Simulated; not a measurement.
# GaP (oS24): the structure under pressure, part 3 of 3

The task, for GaP (oS24): follow the structure under pressure.

DFT PBEsol, scalar-relativistic, plane waves, PAW. The steps go on from the part before.

## Step 4: Cell and atoms relaxed at 12 GPa

It takes the final geometry of step 3.

The input, input.yaml:

```yaml
crystal:
  lattice:
    - [2.3948923742, -2.5256094475, 0.0]
    - [2.3948923742, 2.5256094475, 0.0]
    - [0.0, 0.0, 13.920176935]
  atoms:
    - { symbol: Ga, position: [0.9049435232, 0.0950564768, 0.5909929256] }
    - { symbol: Ga, position: [0.0950564768, 0.9049435232, 0.4090070744] }
    - { symbol: Ga, position: [0.0950564768, 0.9049435232, 0.0909929256] }
    - { symbol: Ga, position: [0.9049435232, 0.0950564768, 0.9090070744] }
    - { symbol: Ga, position: [0.4265313976, 0.5734686024, 0.25] }
    - { symbol: Ga, position: [0.5734686024, 0.4265313976, 0.75] }
    - { symbol: P, position: [0.5982586267, 0.4017413733, 0.0711798277] }
    - { symbol: P, position: [0.4017413733, 0.5982586267, 0.9288201723] }
    - { symbol: P, position: [0.4017413733, 0.5982586267, 0.5711798277] }
    - { symbol: P, position: [0.5982586267, 0.4017413733, 0.4288201723] }
    - { symbol: P, position: [0.9055384217, 0.0944615783, 0.25] }
    - { symbol: P, position: [0.0944615783, 0.9055384217, 0.75] }
scf:
  occupations: { method: gaussian, width: 0.1 }
output:
  forces: true
  stress: true
  eigenvalues: true
hamiltonian:
  xc: pbesol
basis:
  ecutwfc: 500
kpoints:
  mp_grid: { grid: [12, 12, 4] }
relax:
  f_tol: 0.005
  max_steps: 60
  cell: { stress_tol: 0.05, p_target: 12 }
```

Command:

```bash
dft run input.yaml --threads 4 --pin off --max-ram 10240MiB --backend cpu --events-out ev --progress --plain --runs-dir out
```

What it wrote:

```text
Warning: RAYON_NUM_THREADS=4 ignored (pool sized by the plan → 4); use --threads N
Engine: dft, x86_64-unknown-linux-gnu
Pseudopotentials: kind: paw
Pseudopotential: Ga, paw, valence charge 13, recommended cutoff 420 eV (normal), Ga.paw
Pseudopotential: P, paw, valence charge 5, recommended cutoff 420 eV (normal), P.paw
Functional definition: PBEsol
  exchange = pbesol_x
  correlation = pbesol_c
Crystal: 12 atoms, lattice volume = 168.394 Å³
Basis set: ecut = 500 eV, 4303 PW (Γ), exchange–correlation on 54×54×216 points (8 copies of the dense FFT grid, shifted against one another)
Bands: 66, of which v1, the nominal top of the filled ones, is band 54 counted from 1 (53 counted from 0)
Symmetry: 8 space group operations
Space group: Cmcm (ITA 63), of the structure as read, at distance tolerance 5.5e-5 Å
k-points: 129 of 576
Non-local potential: Ga, projectors of the file, l = 0: 2, l = 1: 2, l = 2: 3, l = 3: 1
Non-local potential: P, projectors of the file, l = 0: 2, l = 1: 2, l = 2: 2
PAW form: soft (Blöchl's): semilocal exchange-correlation on the pseudo side does not see the compensation charge
PAW frozen core: Ga, regenerated for the run's functional, and the local potential with it (the file was generated under x = pbe(κ = 0.804, μ = 0.2195149727645171), c = pbe(β = 0.06672455060314922))
PAW frozen core: P, regenerated for the run's functional, and the local potential with it (the file was generated under x = pbe(κ = 0.804, μ = 0.2195149727645171), c = pbe(β = 0.06672455060314922))
PAW one-centre angular grid: Ga, 590 points (default); XC on 64 Gauss nodes
PAW one-centre angular grid: P, 110 points (default); XC on 64 Gauss nodes
Initial density: superposition of atomic densities (neutral atoms: chi_scale 0, normalization atom), corrected by the library's trained network
Initial wavefunctions: pseudopotential atomic-orbital guess
Functional: x = pbesol(κ = 0.804, μ = 0.12345679012345678), c = pbesol(β = 0.046)
SCF iter   1: F=—  HF=-26898.932852 eV  |F-HF|=—  |Δ(HF+E_count)|=         —  Δρ=5.59e-3  dr2=4.45e-2  ethr=1.77e-3  ⟨swp⟩=7.7  Hψ=34832  notcnv=0  defer=56
preconditioner: auto → Kerker (q_TF=auto, 2.534 Å⁻¹)  [metal: Δε(μ)=0.008 eV  Ē_g=14.103 eV  σ=0.100 eV  W_gap=0.05  n_scr=44 (ndim 8)  ℏωp=29.7 eV  f_vac=0.000  D(μ)=3.08/eV (n_scr^D=12)]
SCF iter   2: F=—  HF=-26898.922658 eV  |F-HF|=—  |Δ(HF+E_count)|=   1.02e-2  Δρ=2.84e-3  dr2=1.61e-2  ethr=4.12e-5  ⟨swp⟩=2.8  Hψ=17128  notcnv=0  defer=76
SCF iter   3: F=—  HF=-26898.918708 eV  |F-HF|=—  |Δ(HF+E_count)|=   3.95e-3  Δρ=1.05e-3  dr2=1.20e-3  ethr=1.49e-5  ⟨swp⟩=2.9  Hψ=14850  notcnv=0  defer=76
SCF iter   4: F=—  HF=-26898.917559 eV  |F-HF|=—  |Δ(HF+E_count)|=   1.15e-3  Δρ=2.74e-4  dr2=9.59e-5  ethr=1.11e-6  ⟨swp⟩=2.0  Hψ=14888  notcnv=0  defer=76
SCF iter   5: F=—  HF=-26898.917476 eV  |F-HF|=—  |Δ(HF+E_count)|=   8.26e-5  Δρ=7.70e-5  dr2=1.25e-5  ethr=8.88e-8  ⟨swp⟩=2.3  Hψ=11963  notcnv=0  defer=76
SCF iter   6: F=—  HF=-26898.917474 eV  |F-HF|=—  |Δ(HF+E_count)|=   2.49e-6  Δρ=1.82e-5  dr2=7.05e-7  ethr=1.16e-8  ⟨swp⟩=2.0  Hψ=10755  notcnv=0  defer=76
SCF iter   7: F=-26898.917473 eV  HF=-26898.917473 eV  |F-HF|=1.07e-7  |Δ(HF+E_count)|=   6.53e-8  Δρ=4.97e-6  dr2=5.86e-8  ethr=9.26e-11  ⟨swp⟩=9.8  Hψ=38689  notcnv=0
SCF 1 converged in 7 iterations: F = -26898.917473 eV  dr2 = 5.86e-8
relax step   1: F+E_penalty+E_count = -26898.91747333 eV  Δ(F+E_penalty+E_count) = +0.000e0 eV  max|allowed force component| = 3.452e-3 eV/Å  Δτ_max = 0.0000 Å  P = +18.006 GPa  Ω = 168.394 Å³  (7 SCF iters, dr2 threshold 1.00e-7 eV, accepted)
Crystal: 12 atoms, lattice volume = 174.895 Å³
Basis set: ecut = 500 eV, 4471 PW (Γ), exchange–correlation on 54×54×216 points (8 copies of the dense FFT grid, shifted against one another)
Initial density: handed on by an earlier stage of this run
Initial wavefunctions: those handed on with the density
iter 1 solved again at ethr=4.53e-6 eV; its pass at ethr=3.10e-3 eV (dr2=4.89e-3 eV) is discarded
SCF iter   1: F=—  HF=-26899.535363 eV  |F-HF|=—  |Δ(HF+E_count)|=         —  Δρ=2.28e-3  dr2=5.19e-3  ethr=4.53e-6  ⟨swp⟩=2.1  Hψ=46865  notcnv=0
preconditioner: auto → Kerker (q_TF=auto, 2.518 Å⁻¹)  [metal: Δε(μ)=0.007 eV  Ē_g=13.974 eV  σ=0.100 eV  W_gap=0.04  n_scr=44 (ndim 8)  ℏωp=29.2 eV  f_vac=0.000  D(μ)=3.31/eV (n_scr^D=20)]
SCF iter   2: F=—  HF=-26899.534693 eV  |F-HF|=—  |Δ(HF+E_count)|=   6.71e-4  Δρ=1.32e-3  dr2=1.78e-3  ethr=4.53e-6  ⟨swp⟩=1.0  Hψ=8514  notcnv=0
SCF iter   3: F=—  HF=-26899.534523 eV  |F-HF|=—  |Δ(HF+E_count)|=   1.70e-4  Δρ=2.06e-4  dr2=5.06e-5  ethr=1.65e-6  ⟨swp⟩=2.5  Hψ=14941  notcnv=0
SCF iter   4: F=—  HF=-26899.534398 eV  |F-HF|=—  |Δ(HF+E_count)|=   1.25e-4  Δρ=1.26e-4  dr2=1.83e-5  ethr=4.68e-8  ⟨swp⟩=2.0  Hψ=15509  notcnv=0
SCF iter   5: F=-26899.534396 eV  HF=-26899.534397 eV  |F-HF|=6.10e-7  |Δ(HF+E_count)|=   7.04e-7  Δρ=2.40e-5  dr2=9.51e-7  ethr=1.11e-9  ⟨swp⟩=5.3  Hψ=44366  notcnv=0
SCF 2 converged in 5 iterations: F = -26899.534396 eV  dr2 = 9.51e-7
relax step   2: F+E_penalty+E_count = -26899.53439648 eV  Δ(F+E_penalty+E_count) = -6.169e-1 eV  max|allowed force component| = 5.535e-2 eV/Å  Δτ_max = 0.0279 Å  P = +12.494 GPa  Ω = 174.895 Å³  energy of the carried Pulay correction = -7.163e-4 eV  (5 SCF iters, dr2 threshold 1.20e-6 eV, accepted)
Crystal: 12 atoms, lattice volume = 175.790 Å³
Basis set: ecut = 500 eV, 4483 PW (Γ), exchange–correlation on 54×54×216 points (8 copies of the dense FFT grid, shifted against one another)
iter 1 solved again at ethr=3.19e-7 eV; its pass at ethr=3.10e-3 eV (dr2=3.44e-4 eV) is discarded
SCF iter   1: F=—  HF=-26899.606072 eV  |F-HF|=—  |Δ(HF+E_count)|=         —  Δρ=7.39e-4  dr2=3.68e-4  ethr=3.19e-7  ⟨swp⟩=3.4  Hψ=42289  notcnv=0
preconditioner: auto → Kerker (q_TF=auto, 2.516 Å⁻¹)  [metal: Δε(μ)=0.014 eV  Ē_g=13.937 eV  σ=0.100 eV  W_gap=0.08  n_scr=52 (ndim 8)  ℏωp=29.1 eV  f_vac=0.000  D(μ)=3.47/eV (n_scr^D=20)]
SCF iter   2: F=—  HF=-26899.606038 eV  |F-HF|=—  |Δ(HF+E_count)|=   3.36e-5  Δρ=4.21e-4  dr2=1.36e-4  ethr=3.19e-7  ⟨swp⟩=1.0  Hψ=8514  notcnv=0
SCF iter   3: F=—  HF=-26899.606027 eV  |F-HF|=—  |Δ(HF+E_count)|=   1.10e-5  Δρ=5.13e-5  dr2=3.14e-6  ethr=1.26e-7  ⟨swp⟩=2.0  Hψ=15510  notcnv=0
SCF iter   4: F=-26899.606024 eV  HF=-26899.606025 eV  |F-HF|=8.99e-7  |Δ(HF+E_count)|=   1.97e-6  Δρ=3.03e-5  dr2=9.21e-7  ethr=1.11e-9  ⟨swp⟩=8.2  Hψ=44204  notcnv=0
SCF 3 converged in 4 iterations: F = -26899.606024 eV  dr2 = 9.21e-7
relax step   3: F+E_penalty+E_count = -26899.60602448 eV  Δ(F+E_penalty+E_count) = -7.163e-2 eV  max|allowed force component| = 5.414e-2 eV/Å  Δτ_max = 0.0090 Å  P = +11.940 GPa  Ω = 175.790 Å³  energy of the carried Pulay correction = -8.129e-4 eV  (4 SCF iters, dr2 threshold 1.20e-6 eV, accepted)
[... from here on, the SCF cycles and remarks between the steps are left out ...]
relax step   4: F+E_penalty+E_count = -26899.70563750 eV  Δ(F+E_penalty+E_count) = -9.961e-2 eV  max|allowed force component| = 1.411e-1 eV/Å  Δτ_max = 0.1520 Å  P = +12.511 GPa  Ω = 177.182 Å³  energy of the carried Pulay correction = -9.654e-4 eV  (7 SCF iters, dr2 threshold 3.12e-7 eV, rejected (line search))
relax step   5: F+E_penalty+E_count = -26899.68559125 eV  Δ(F+E_penalty+E_count) = -7.957e-2 eV  max|allowed force component| = 5.437e-2 eV/Å  Δτ_max = 0.0614 Å  P = +12.086 GPa  Ω = 176.650 Å³  energy of the carried Pulay correction = -9.072e-4 eV  (10 SCF iters, accepted)
relax step   6: F+E_penalty+E_count = -26899.78481863 eV  Δ(F+E_penalty+E_count) = -9.923e-2 eV  max|allowed force component| = 6.382e-2 eV/Å  Δτ_max = 0.0726 Å  P = +11.880 GPa  Ω = 178.211 Å³  energy of the carried Pulay correction = -1.078e-3 eV  (7 SCF iters, dr2 threshold 5.69e-7 eV, rejected (line search))
relax step   7: F+E_penalty+E_count = -26899.70981588 eV  Δ(F+E_penalty+E_count) = -2.422e-2 eV  max|allowed force component| = 2.985e-2 eV/Å  Δτ_max = 0.0363 Å  P = +12.122 GPa  Ω = 176.906 Å³  energy of the carried Pulay correction = -9.362e-4 eV  (10 SCF iters, accepted)
relax step   8: F+E_penalty+E_count = -26899.75131748 eV  Δ(F+E_penalty+E_count) = -4.150e-2 eV  max|allowed force component| = 3.028e-2 eV/Å  Δτ_max = 0.0436 Å  P = +11.932 GPa  Ω = 177.452 Å³  energy of the carried Pulay correction = -9.954e-4 eV  (6 SCF iters, dr2 threshold 2.39e-7 eV, accepted)
relax step   9: F+E_penalty+E_count = -26899.72792424 eV  Δ(F+E_penalty+E_count) = +2.339e-2 eV  max|allowed force component| = 4.442e-3 eV/Å  Δτ_max = 0.0110 Å  P = +12.031 GPa  Ω = 177.129 Å³  energy of the carried Pulay correction = -9.606e-4 eV  (4 SCF iters, dr2 threshold 2.33e-7 eV, accepted)
relax step  10: F+E_penalty+E_count = -26899.73461022 eV  Δ(F+E_penalty+E_count) = -6.686e-3 eV  max|allowed force component| = 1.137e-3 eV/Å  Δτ_max = 0.0048 Å  P = +12.007 GPa  Ω = 177.217 Å³  energy of the carried Pulay correction = -9.701e-4 eV  (5 SCF iters, dr2 threshold 2.72e-8 eV, accepted)
Initial wavefunctions: pseudopotential atomic-orbital guess (no wavefunctions were taken with the density)
iter 1 solved again at ethr=4.88e-7 eV; its pass at ethr=3.10e-3 eV (dr2=5.27e-4 eV) is discarded
SCF iter   1: F=—  HF=-26899.735781 eV  |F-HF|=—  |Δ(HF+E_count)|=         —  Δρ=2.03e-4  dr2=2.36e-6  ethr=4.88e-7  ⟨swp⟩=3.0  Hψ=56756  notcnv=0
SCF iter   2: F=—  HF=-26899.735764 eV  |F-HF|=—  |Δ(HF+E_count)|=   1.71e-5  Δρ=1.07e-4  dr2=1.48e-6  ethr=2.18e-9  ⟨swp⟩=2.0  Hψ=15332  notcnv=0
SCF iter   3: F=—  HF=-26899.735781 eV  |F-HF|=—  |Δ(HF+E_count)|=   1.72e-5  Δρ=2.03e-5  dr2=2.89e-8  ethr=1.37e-9  ⟨swp⟩=2.0  Hψ=13579  notcnv=0
SCF iter   4: F=—  HF=-26899.735782 eV  |F-HF|=—  |Δ(HF+E_count)|=   4.75e-7  Δρ=5.13e-6  dr2=7.65e-9  ethr=2.68e-11  ⟨swp⟩=2.0  Hψ=15534  notcnv=0
SCF iter   5: F=—  HF=-26899.735782 eV  |F-HF|=—  |Δ(HF+E_count)|=   4.77e-8  Δρ=7.86e-7  dr2=2.51e-10  ethr=7.08e-12  ⟨swp⟩=2.0  Hψ=15522  notcnv=0
SCF iter   6: F=-26899.735782 eV  HF=-26899.735782 eV  |F-HF|=1.09e-11  |Δ(HF+E_count)|=  8.00e-10  Δρ=9.65e-8  dr2=1.75e-11  ethr=1.00e-12  ⟨swp⟩=5.9  Hψ=34560  notcnv=0
SCF 11 converged in 6 iterations: F = -26899.735782 eV  dr2 = 1.75e-11
relax step  11: F+E_penalty+E_count = -26899.73578182 eV  Δ(F+E_penalty+E_count) = -1.172e-3 eV  max|allowed force component| = 1.153e-3 eV/Å  Δτ_max = 0.0000 Å  P = +12.012 GPa  Ω = 177.217 Å³  stress off target by 1.80e-2 GPa  SCF on the basis re-selected at this cell (its energy is not comparable with the rows above)  (6 SCF iters)
basis re-selected at this cell: Δ(F+E_penalty+E_count) = -1.172e-3 eV, ΔP = +0.006 GPa vs the last step (what re-selecting the basis moved, of the pressure what is left beyond the Pulay correction that the steps carried, after the strain that the cell walked since its last selection, with what the two solves' SCF thresholds leave and, on support functions, any second-order correction that the steps lacked; it is no measure of the basis error at this ecutwfc). This SCF's stress stands 1.80e-2 GPa from its target on what of the cell is left free (relax.cell.stress_tol is 5.00e-2 GPa) and its largest allowed force component is 1.15e-3 eV/Å (relax.f_tol is 5.00e-3 eV/Å): within both
SCF converged after 6 iterations
Free energy (F): -26899.735782 eV
Harris-Foulkes:  -26899.735782 eV  (|F-HF|=1.09e-11)
Internal energy: -26899.722044 eV  (E = F + TS)
E sigma→0 (E₀):  -26899.728913 eV
Entropy (-TS):   -0.013737 eV (-1.145 meV/atom)
Fermi energy:    12.120648 eV
--- Per-component energies (eV) ---
  E_band       = 88.305431
  E_kinetic    = 1140.252302
  E_local      = -11272.691919  (includes V_loc(G=0)·N_el)
  E_nonlocal   = 2758.031090
  E_hartree    = 5348.362526
  E_xc         = -793.029487
  E_vxc        = -733.216881  (∫ρ·V_xc dr)
  E_paw        = -15014.522826  (= ΣΔE_a)
  E_vpaw       = -2500.793578  (= ΣTr[D̂ρ^β])
  E_aug_tail   = -0.000236  (compensation charges beyond the density's cutoff)
  E_ewald      = -9071.577936
  E_core_change = 5.454443  (= ΣΔE_core)
  E_smearing   = -0.013737  (= −TS)
  E_closure    = 0.000000  (closes the sum)
  Σ components = -26899.735782   (vs F -26899.735782, Δ=0.00e0)
--- Forces (eV/Å), atoms counted from 1 ---
  atom   1  Ga    -0.00000000     0.00009390     0.00033932
  atom   2  Ga    -0.00000000    -0.00009390    -0.00033932
  atom   3  Ga     0.00000000    -0.00009390     0.00033932
  atom   4  Ga    -0.00000000     0.00009390    -0.00033932
  atom   5  Ga     0.00000000    -0.00050832    -0.00000000
  atom   6  Ga     0.00000000     0.00050832     0.00000000
  atom   7  P     -0.00000000    -0.00008406    -0.00115286
  atom   8  P      0.00000000     0.00008406     0.00115286
  atom   9  P      0.00000000     0.00008406    -0.00115286
  atom  10  P      0.00000000    -0.00008406     0.00115286
  atom  11  P      0.00000000     0.00030149     0.00000000
  atom  12  P      0.00000000    -0.00030149    -0.00000000
  max |Σ_I F_I| component: 1.43e-17 eV/Å
--- Stress (GPa, compression-positive) ---
       12.018045       0.000000       0.000000
        0.000000      12.012476      -0.000000
        0.000000      -0.000000      12.006405
  P = ⅓ Tr σ = 12.0123 GPa (120.123 kbar)
--- Band table (eV; the first three rows and the last of 129) ---
  k-point 0: bands = ["-3.5234", "-3.4828", "-3.4770", "-3.3721", "-3.3278", "-3.2275", "-3.2258", "-3.2180", "-3.2075", "-3.2067", "-3.2055", "-3.1855", "-3.1779", "-3.1759", "-3.1741", "-3.1712", "-3.1710", "-3.1625", "-3.1620", "-3.1617", "-3.1394", "-3.1280", "-3.1220", "-3.1025", "-3.0986", "-3.0793", "-3.0777", "-3.0739", "-3.0738", "-3.0647", "-3.0480", "-2.6967", "-2.1009", "-0.6270", "0.0887", "2.2822", "4.2141", "7.3003", "7.7454", "8.0152", "8.0564", "8.4005", "8.4544", "8.5071", "8.7456", "8.8124", "8.9785", "9.0733", "9.8629", "10.1200", "10.4786", "10.6717", "10.6920", "11.2083", "11.5467", "11.6520", "12.7059", "13.5598", "14.8599", "14.9392", "15.1153", "15.4845", "15.8818", "16.1780", "16.3146", "16.8307"]
  k-point 1: bands = ["-3.5202", "-3.4981", "-3.4568", "-3.3973", "-3.2958", "-3.2237", "-3.2228", "-3.2221", "-3.2168", "-3.2110", "-3.2092", "-3.1943", "-3.1769", "-3.1757", "-3.1729", "-3.1639", "-3.1625", "-3.1620", "-3.1604", "-3.1600", "-3.1406", "-3.1302", "-3.1114", "-3.1043", "-3.0931", "-3.0809", "-3.0725", "-3.0680", "-3.0672", "-3.0660", "-3.0493", "-2.8125", "-1.9004", "-0.9858", "0.5166", "1.9099", "4.6440", "6.4922", "8.0164", "8.0903", "8.2804", "8.3160", "8.4308", "8.6502", "8.6602", "8.9709", "9.1464", "9.2084", "9.7062", "10.2338", "10.3262", "10.4515", "10.6164", "10.7212", "11.6576", "12.2850", "12.5770", "13.9981", "14.4427", "14.9364", "15.0080", "15.3751", "15.5451", "15.9599", "16.5887", "16.5923"]
  k-point 2: bands = ["-3.5114", "-3.5114", "-3.4293", "-3.4293", "-3.2539", "-3.2539", "-3.2181", "-3.2181", "-3.2135", "-3.2135", "-3.2096", "-3.2096", "-3.1758", "-3.1758", "-3.1686", "-3.1686", "-3.1624", "-3.1624", "-3.1464", "-3.1464", "-3.1453", "-3.1453", "-3.1042", "-3.1042", "-3.0856", "-3.0856", "-3.0693", "-3.0693", "-3.0585", "-3.0585", "-2.9755", "-2.9755", "-1.4846", "-1.4846", "1.2139", "1.2139", "5.5108", "5.5108", "8.1318", "8.1318", "8.1933", "8.1933", "8.5188", "8.5188", "9.0685", "9.0685", "9.4528", "9.4528", "9.7303", "9.7303", "10.3688", "10.3688", "10.3850", "10.3850", "12.0804", "12.0804", "13.3672", "13.3672", "14.9232", "14.9232", "15.1430", "15.1430", "15.2084", "15.2084", "17.1085", "17.1085"]
  k-point 128: bands = ["-3.5629", "-3.5629", "-3.4841", "-3.4841", "-3.3999", "-3.3999", "-3.3079", "-3.3079", "-3.2607", "-3.2607", "-3.2437", "-3.2437", "-3.1780", "-3.1780", "-3.1570", "-3.1570", "-3.1554", "-3.1554", "-3.1058", "-3.1058", "-3.0723", "-3.0723", "-3.0645", "-3.0645", "-3.0525", "-3.0525", "-3.0450", "-3.0450", "-3.0235", "-3.0235", "0.4535", "0.4535", "1.8970", "1.8970", "3.0493", "3.0493", "4.7017", "4.7017", "4.7453", "4.7453", "5.1928", "5.1928", "5.3884", "5.3884", "6.1068", "6.1068", "6.6848", "6.6848", "7.4602", "7.4602", "7.9161", "7.9161", "8.2437", "8.2437", "10.2633", "10.2633", "11.5835", "11.5835", "13.2696", "13.2696", "15.0714", "15.0714", "15.5999", "15.5999", "17.0957", "17.0957"]
--- Relaxed structure (10 steps of the walk, 8 accepted, 1 SCFs on fresh bases) ---
  F+E_penalty+E_count = -26899.73578182 eV   max|allowed force component| = 1.153e-3 eV/Å   (the final SCF, on the basis selected at the relaxed cell)
  cell:  # Å, volume = 177.2166 Å³
    - [2.4406493458419956, -2.5247186594008055, 1.9424757700053537e-32]
    - [2.4406493458419956, 2.5247186594008055, 1.8015411529286e-32]
    - [1.0880943665012172e-31, -3.883883962971439e-33, 14.379902477270432]
  atoms:
    - { symbol: Ga, position: [0.9202529456638864, 0.0797470543361139, 0.590328829561787] }
    - { symbol: Ga, position: [0.0797470543361139, 0.9202529456638864, 0.4096711704382131] }
    - { symbol: Ga, position: [0.0797470543361139, 0.9202529456638864, 0.09032882956178678] }
    - { symbol: Ga, position: [0.9202529456638864, 0.0797470543361139, 0.9096711704382129] }
    - { symbol: Ga, position: [0.4391330471311281, 0.5608669528688718, 0.25] }
    - { symbol: Ga, position: [0.5608669528688718, 0.4391330471311281, 0.7499999999999999] }
    - { symbol: P, position: [0.5806358149833994, 0.4193641850166004, 0.07165599511573523] }
    - { symbol: P, position: [0.4193641850166004, 0.5806358149833994, 0.9283440048842647] }
    - { symbol: P, position: [0.4193641850166004, 0.5806358149833994, 0.5716559951157351] }
    - { symbol: P, position: [0.5806358149833994, 0.4193641850166004, 0.42834400488426483] }
    - { symbol: P, position: [0.928942196639416, 0.0710578033605842, 0.25] }
    - { symbol: P, position: [0.0710578033605842, 0.928942196639416, 0.7499999999999999] }
```

It took 9.9 min on 4 threads of Intel Xeon at 2.50GHz (Skylake/Cascade Lake), shared host; peak memory 1.7 GiB.

Relaxation path:

```
step  energy from step 1 (eV/cell)  largest force component (eV/Å)  pressure (GPa)  volume (Å³)
   1                        0.0000                          0.0035           18.01       168.39
   2                       -0.6169                          0.0554           12.49       174.89
   3                       -0.6886                          0.0541           11.94       175.79
   4                       -0.7882                          0.1411           12.51       177.18
   5                       -0.7681                          0.0544           12.09       176.65
   6                       -0.8673                          0.0638           11.88       178.21
   7                       -0.7923                          0.0298           12.12       176.91
   8                       -0.8338                          0.0303           11.93       177.45
   9                       -0.8105                          0.0044           12.03       177.13
  10                       -0.8171                          0.0011           12.01       177.22
  11                       -0.8183                          0.0012           12.01       177.22
```

Step 1 is the start. Step 11 repeats the geometry before it on a plane-wave basis chosen anew for that cell, so its energy need not be comparable with the rows above. Steps 4, 6 were tried and not accepted.

Lengths and angles in the start's conventional setting:

«Before» is this run's own start.

|  | before | after | change |
| --- | --- | --- | --- |
| a (Å) | 4.790 | 4.881 | +1.9 % |
| b (Å) | 5.051 | 5.049 | 0.0 % |
| c (Å) | 13.920 | 14.380 | +3.3 % |
| volume (Å³/atom) | 14.03 | 14.77 | +5.2 % |
| shortest distance (Å) | 2.216 | 2.216 | 0.0 % |
| space group (0.01 Å) | Cmcm | Cmcm | same |

The run keeps the 8 symmetry operations of the start, so it could not have lowered the symmetry.

## Step 5: Results

The summary covers parts 1 to 3.

| step | volume (Å³/atom) | pressure (GPa) | energy above the lowest (meV/atom) | gap on the mesh (eV) | time |
| --- | --- | --- | --- | --- | --- |
| 2 | 13.52 | 24.0 | 134.8 | 0.00 | 11 min |
| 3 | 14.03 | 18.0 | 68.3 | 0.00 | 6.4 min |
| 4 | 14.77 | 12.0 | 0.0 | 0.00 | 9.9 min |

What this shows: From 12 to 24 GPa the volume falls by 8.4 %; both ends are metals on the mesh. The space group stays Cmcm, which the runs' symmetry holds.
